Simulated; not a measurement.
# A Ca vacancy in rocksalt CaO, 63 atoms, charge −2

How high is the barrier for this jump? The start is relaxed, a band joins it to the far end, and PBEsol and HSE06 are the levels used.

Program: an electronic-structure code, PAW, plane waves. These are calculated values, not measurements.

**1. The starting cell**

63 atoms (32 O, 31 Ca); a = 9.535 Å, b = 9.535 Å, c = 9.535 Å, α = 90.00°, β = 90.00°, γ = 90.00°. All atoms were shaken off their sites by about 0.02 Å along each axis; atoms next to an added one may be pushed further to make room. Defect site 1: (0.500, 0.500, 0.500).

The runs, in order: (2) PBEsol relaxation at the single k point (¼, ¼, ¼), on 1 × NVIDIA GB200 with 8 threads of Arm Neoverse-V2; (3) HSE06 single point at the single k point (¼, ¼, ¼), on 1 × NVIDIA GB200 with 8 threads of Arm Neoverse-V2; (4) PBEsol band at the single k point (¼, ¼, ¼), on 1 × NVIDIA GB200 with 8 threads of Arm Neoverse-V2; (5) HSE06 single point at the single k point (¼, ¼, ¼), on 1 × NVIDIA GB200 with 8 threads of Arm Neoverse-V2.

**2. Relaxation of the positions (PBEsol)**

The input, in.yaml:

```yaml
crystal:
  lattice:
    - [9.535200, 0.000000, 0.000000]
    - [0.000000, 9.535200, 0.000000]
    - [0.000000, 0.000000, 9.535200]
  atoms:
    - { symbol: O, position: [0.247143, 0.998989, 0.999884] }
    - { symbol: O, position: [0.251874, 0.000216, 0.500101] }
    - { symbol: O, position: [0.249318, 0.496372, 0.997019] }
    - { symbol: O, position: [0.253816, 0.499575, 0.500989] }
    - { symbol: O, position: [0.746357, 0.000021, 0.999327] }
    - { symbol: O, position: [0.747763, 0.997880, 0.500757] }
    - { symbol: O, position: [0.751293, 0.498202, 0.999394] }
    - { symbol: O, position: [0.750514, 0.500702, 0.503810] }
    - { symbol: O, position: [0.000591, 0.247173, 0.000459] }
    - { symbol: O, position: [0.998208, 0.248589, 0.493719] }
    - { symbol: O, position: [0.000518, 0.751590, 0.999231] }
    - { symbol: O, position: [0.001095, 0.748723, 0.499215] }
    - { symbol: O, position: [0.500618, 0.249649, 0.000888] }
    - { symbol: O, position: [0.503415, 0.248783, 0.499064] }
    - { symbol: O, position: [0.497913, 0.753520, 0.998562] }
    - { symbol: O, position: [0.501606, 0.747367, 0.499752] }
    - { symbol: O, position: [0.002068, 0.000573, 0.252234] }
    - { symbol: O, position: [0.000857, 0.999520, 0.749986] }
    - { symbol: O, position: [0.998860, 0.500454, 0.252760] }
    - { symbol: O, position: [0.001036, 0.501009, 0.748197] }
    - { symbol: O, position: [0.501431, 0.997803, 0.249937] }
    - { symbol: O, position: [0.499391, 0.996679, 0.749492] }
    - { symbol: O, position: [0.499723, 0.505501, 0.248844] }
    - { symbol: O, position: [0.505257, 0.500090, 0.750860] }
    - { symbol: O, position: [0.249946, 0.246514, 0.248685] }
    - { symbol: O, position: [0.246430, 0.249467, 0.749990] }
    - { symbol: O, position: [0.249447, 0.750767, 0.250168] }
    - { symbol: O, position: [0.247860, 0.748855, 0.750529] }
    - { symbol: O, position: [0.746511, 0.246114, 0.247669] }
    - { symbol: O, position: [0.750422, 0.250015, 0.749972] }
    - { symbol: O, position: [0.751765, 0.748552, 0.252950] }
    - { symbol: O, position: [0.748047, 0.748507, 0.752459] }
    - { symbol: Ca, position: [0.000910, 0.000947, 0.998890] }
    - { symbol: Ca, position: [0.002907, 0.001054, 0.500483] }
    - { symbol: Ca, position: [0.998490, 0.501546, 0.994102] }
    - { symbol: Ca, position: [0.004531, 0.499258, 0.501844] }
    - { symbol: Ca, position: [0.500375, 0.997566, 0.001399] }
    - { symbol: Ca, position: [0.500133, 0.004200, 0.499063] }
    - { symbol: Ca, position: [0.501317, 0.499709, 0.000579] }
    - { symbol: Ca, position: [0.251099, 0.249765, 0.002955] }
    - { symbol: Ca, position: [0.252455, 0.247117, 0.499890] }
    - { symbol: Ca, position: [0.247254, 0.749924, 0.000510] }
    - { symbol: Ca, position: [0.249911, 0.749260, 0.500387] }
    - { symbol: Ca, position: [0.752225, 0.251033, 0.997814] }
    - { symbol: Ca, position: [0.752380, 0.248634, 0.496050] }
    - { symbol: Ca, position: [0.750917, 0.750946, 0.003267] }
    - { symbol: Ca, position: [0.750220, 0.753759, 0.500807] }
    - { symbol: Ca, position: [0.250528, 0.000500, 0.250636] }
    - { symbol: Ca, position: [0.250530, 0.999870, 0.748041] }
    - { symbol: Ca, position: [0.249853, 0.498933, 0.254867] }
    - { symbol: Ca, position: [0.247425, 0.498315, 0.745445] }
    - { symbol: Ca, position: [0.751503, 0.998257, 0.249791] }
    - { symbol: Ca, position: [0.748617, 0.997734, 0.753588] }
    - { symbol: Ca, position: [0.753577, 0.501105, 0.247424] }
    - { symbol: Ca, position: [0.751219, 0.500627, 0.750568] }
    - { symbol: Ca, position: [0.001446, 0.250047, 0.247583] }
    - { symbol: Ca, position: [0.001598, 0.246208, 0.750223] }
    - { symbol: Ca, position: [0.996052, 0.753180, 0.249131] }
    - { symbol: Ca, position: [0.001564, 0.750777, 0.750628] }
    - { symbol: Ca, position: [0.500267, 0.248681, 0.247977] }
    - { symbol: Ca, position: [0.498555, 0.244909, 0.750978] }
    - { symbol: Ca, position: [0.496251, 0.749557, 0.253171] }
    - { symbol: Ca, position: [0.498566, 0.749304, 0.750390] }
  symmetry: { detect: false }
kpoints:
  mp_grid: { grid: [1, 1, 1], shift: [0.25, 0.25, 0.25] }
hamiltonian:
  xc: pbesol
total_charge: -2
scf:
  occupations: { method: fermi_dirac, width: 0.01 }
relax:
  f_tol: 0.03
  max_steps: 80
  escape_saddle: false
  adjacent_minimum: "off"
output:
  forces: true
  eigenvalues: true
  populations: true
  charged_corrections: { epsilon: 11.9 }
```

Launch:

```sh
$ dft run in.yaml --threads 8 --pin off --max-ram 118750MiB --runs-dir r --events-out ev --progress --plain --backend cuda --devices 0, --max-vram 170GiB
```

The log of this run was not kept. Its report gave:

| item | value |
| --- | --- |
| plane waves | 16879 |
| k points | 1 |
| bands | 315 |
| electrons | 504 |
| SCF iterations of the last step | 4 |
| free energy (eV) | -73642.0359 |
| E at zero smearing (eV) | -73642.0359 |
| Fermi energy (eV) | 9.630 |
| largest force (eV/Å) | 0.028 on atom 23 |
| monopole term (eV) | 0.720 |

Run time: 3.1 s. Hardware: 1 × NVIDIA GB200 with 8 threads of Arm Neoverse-V2, shared host; peak host memory 1.8 GiB.

Recorded steps of the relaxation:

| accepted step | energy change (eV) | largest force component (eV/Å) | SCF cycles |
| --- | --- | --- | --- |
| 1 | 0.000 | 1.986 | 8 |
| 2 | -2.095 | 0.476 | 7 |
| 3 | -2.295 | 0.028 | 6 |
| 4 | -2.295 | 0.028 | 4 |

Largest shifts, less the median shift:

```csv
atom,shift (Å),dx,dy,dz
O4,0.185,-0.185,0.001,-0.010
O16,0.175,-0.011,0.175,0.002
O8,0.156,0.151,-0.010,-0.036
O23,0.151,0.006,-0.055,-0.141
O24,0.151,-0.046,-0.003,0.144
O14,0.147,-0.029,-0.143,0.008
Ca61,0.132,0.018,0.109,-0.072
Ca54,0.128,-0.093,-0.012,0.087
```

Distances from the vacant site:

```
atom  before (Å)  after (Å)  own shift (Å)
 O16       2.359      2.532          0.173
  O4       2.347      2.534          0.187
 O24       2.393      2.535          0.151
 O23       2.395      2.537          0.153
  O8       2.389      2.538          0.154
 O14       2.396      2.541          0.149
Ca63       3.369      3.277          0.093
Ca43       3.367      3.278          0.089
```

At the single k point (¼, ¼, ¼) the filled levels end at 7.660 eV and the empty ones begin at 11.604 eV, a spacing of 3.94 eV. This point lies off Γ, so the spacing can exceed the gap by much.

**3. HSE06 single point**

The input, in.yaml:

```yaml
crystal:
  lattice:
    - [9.535200, 0.000000, 0.000000]
    - [0.000000, 9.535200, 0.000000]
    - [0.000000, 0.000000, 9.535200]
  atoms:
    - { symbol: O, position: [0.249314, 0.999486, 0.999925] }
    - { symbol: O, position: [0.248010, 0.999526, 0.499915] }
    - { symbol: O, position: [0.247958, 0.499473, 0.999898] }
    - { symbol: O, position: [0.234240, 0.499495, 0.499887] }
    - { symbol: O, position: [0.751047, 0.999496, 0.999916] }
    - { symbol: O, position: [0.752420, 0.999462, 0.499908] }
    - { symbol: O, position: [0.752425, 0.499487, 0.999987] }
    - { symbol: O, position: [0.766210, 0.499483, 0.500004] }
    - { symbol: O, position: [0.000160, 0.248663, 0.999873] }
    - { symbol: O, position: [0.000151, 0.247274, 0.499878] }
    - { symbol: O, position: [0.000146, 0.750415, 0.999913] }
    - { symbol: O, position: [0.000286, 0.751721, 0.499937] }
    - { symbol: O, position: [0.500189, 0.247295, 0.999921] }
    - { symbol: O, position: [0.500193, 0.233559, 0.499888] }
    - { symbol: O, position: [0.500161, 0.751754, 0.999922] }
    - { symbol: O, position: [0.500259, 0.765491, 0.499908] }
    - { symbol: O, position: [0.000217, 0.999503, 0.249057] }
    - { symbol: O, position: [0.000212, 0.999550, 0.750801] }
    - { symbol: O, position: [0.000148, 0.499515, 0.247713] }
    - { symbol: O, position: [0.000353, 0.499528, 0.752139] }
    - { symbol: O, position: [0.500226, 0.999555, 0.247677] }
    - { symbol: O, position: [0.500185, 0.999576, 0.752111] }
    - { symbol: O, position: [0.500192, 0.499577, 0.233982] }
    - { symbol: O, position: [0.500310, 0.499582, 0.765882] }
    - { symbol: O, position: [0.250351, 0.249700, 0.250079] }
    - { symbol: O, position: [0.250424, 0.249693, 0.749717] }
    - { symbol: O, position: [0.250380, 0.749350, 0.250105] }
    - { symbol: O, position: [0.250344, 0.749337, 0.749709] }
    - { symbol: O, position: [0.750006, 0.249731, 0.250126] }
    - { symbol: O, position: [0.750018, 0.249695, 0.749784] }
    - { symbol: O, position: [0.750072, 0.749358, 0.250142] }
    - { symbol: O, position: [0.750019, 0.749344, 0.749789] }
    - { symbol: Ca, position: [0.000263, 0.999609, 0.999944] }
    - { symbol: Ca, position: [0.000220, 0.999542, 0.499947] }
    - { symbol: Ca, position: [0.000200, 0.499563, 0.999900] }
    - { symbol: Ca, position: [0.000223, 0.499548, 0.499926] }
    - { symbol: Ca, position: [0.500200, 0.999499, 0.999967] }
    - { symbol: Ca, position: [0.500253, 0.999508, 0.499919] }
    - { symbol: Ca, position: [0.500189, 0.499525, 0.999929] }
    - { symbol: Ca, position: [0.252091, 0.251406, 0.999977] }
    - { symbol: Ca, position: [0.256982, 0.256166, 0.499929] }
    - { symbol: Ca, position: [0.252033, 0.747690, 0.999946] }
    - { symbol: Ca, position: [0.256804, 0.742960, 0.499925] }
    - { symbol: Ca, position: [0.748418, 0.251377, 0.999950] }
    - { symbol: Ca, position: [0.743667, 0.256169, 0.499927] }
    - { symbol: Ca, position: [0.748341, 0.747702, 0.999912] }
    - { symbol: Ca, position: [0.743585, 0.742925, 0.499936] }
    - { symbol: Ca, position: [0.252092, 0.999538, 0.251759] }
    - { symbol: Ca, position: [0.252089, 0.999527, 0.748118] }
    - { symbol: Ca, position: [0.256866, 0.499597, 0.256623] }
    - { symbol: Ca, position: [0.256823, 0.499520, 0.743321] }
    - { symbol: Ca, position: [0.748416, 0.999602, 0.251712] }
    - { symbol: Ca, position: [0.748382, 0.999491, 0.748127] }
    - { symbol: Ca, position: [0.743692, 0.499619, 0.256535] }
    - { symbol: Ca, position: [0.743524, 0.499506, 0.743224] }
    - { symbol: Ca, position: [0.000265, 0.251391, 0.251754] }
    - { symbol: Ca, position: [0.000243, 0.251354, 0.748083] }
    - { symbol: Ca, position: [0.000199, 0.747756, 0.251743] }
    - { symbol: Ca, position: [0.000171, 0.747700, 0.748095] }
    - { symbol: Ca, position: [0.500280, 0.256198, 0.256563] }
    - { symbol: Ca, position: [0.500266, 0.256117, 0.743351] }
    - { symbol: Ca, position: [0.500227, 0.742886, 0.256573] }
    - { symbol: Ca, position: [0.500139, 0.742829, 0.743270] }
  symmetry: { detect: false }
kpoints:
  mp_grid: { grid: [1, 1, 1], shift: [0.25, 0.25, 0.25] }
hamiltonian:
  xc: hse06
total_charge: -2
scf:
  occupations: { method: fermi_dirac, width: 0.01 }
output:
  forces: true
  eigenvalues: true
  populations: true
  charged_corrections: { epsilon: 11.9 }
  eigenstates: { kpoints: [[0.25, 0.25, 0.25]], e_range: [-6.0, 6.0], localisation: true }
```

Launch:

```sh
$ dft run in.yaml --threads 8 --pin off --max-ram 118750MiB --runs-dir r --events-out ev --progress --plain --backend cuda --devices 0, --max-vram 170GiB
```

The log of this run was not kept. Its report gave:

| item | value |
| --- | --- |
| plane waves | 16879 |
| k points | 1 |
| bands | 315 |
| electrons | 504 |
| SCF iterations | 16 |
| outer exchange loops | 2 |
| free energy (eV) | -74584.4460 |
| E at zero smearing (eV) | -74584.4460 |
| Fermi energy (eV) | 9.606 |
| largest force (eV/Å) | 0.039 on atom 54 |
| monopole term (eV) | 0.720 |

Wall time 12 s (1 × NVIDIA GB200 with 8 threads of Arm Neoverse-V2, shared host); peak host memory 2.9 GiB.

At the single k point (¼, ¼, ¼) the filled levels end at 6.745 eV and the empty ones begin at 12.472 eV, a spacing of 5.73 eV. This point lies off Γ, so the spacing can exceed the gap by much.

Frontier states and how far they spread:

```
level (eV)  spin  filling  atoms sharing it  main element  its share  largest atom
     -0.46  both     2.00              31.6             O       0.93             –
     -0.46  both     2.00              31.4             O       0.93             –
     -0.44  both     2.00              11.0             O       0.91    O14 (0.12)
      0.00  both     2.00               6.5             O       0.93    O23 (0.25)
      0.00  both     2.00               6.5             O       0.93     O4 (0.21)
      5.73  both     0.00              52.1            Ca       0.67             –
      5.73  both     0.00              52.3            Ca       0.67             –
      5.73  both     0.00              52.8            Ca       0.67             –
```

Forces by HSE06 reach 0.04 eV/Å at most on these atoms (on Ca54).

(Continued in part 2 of 3.)
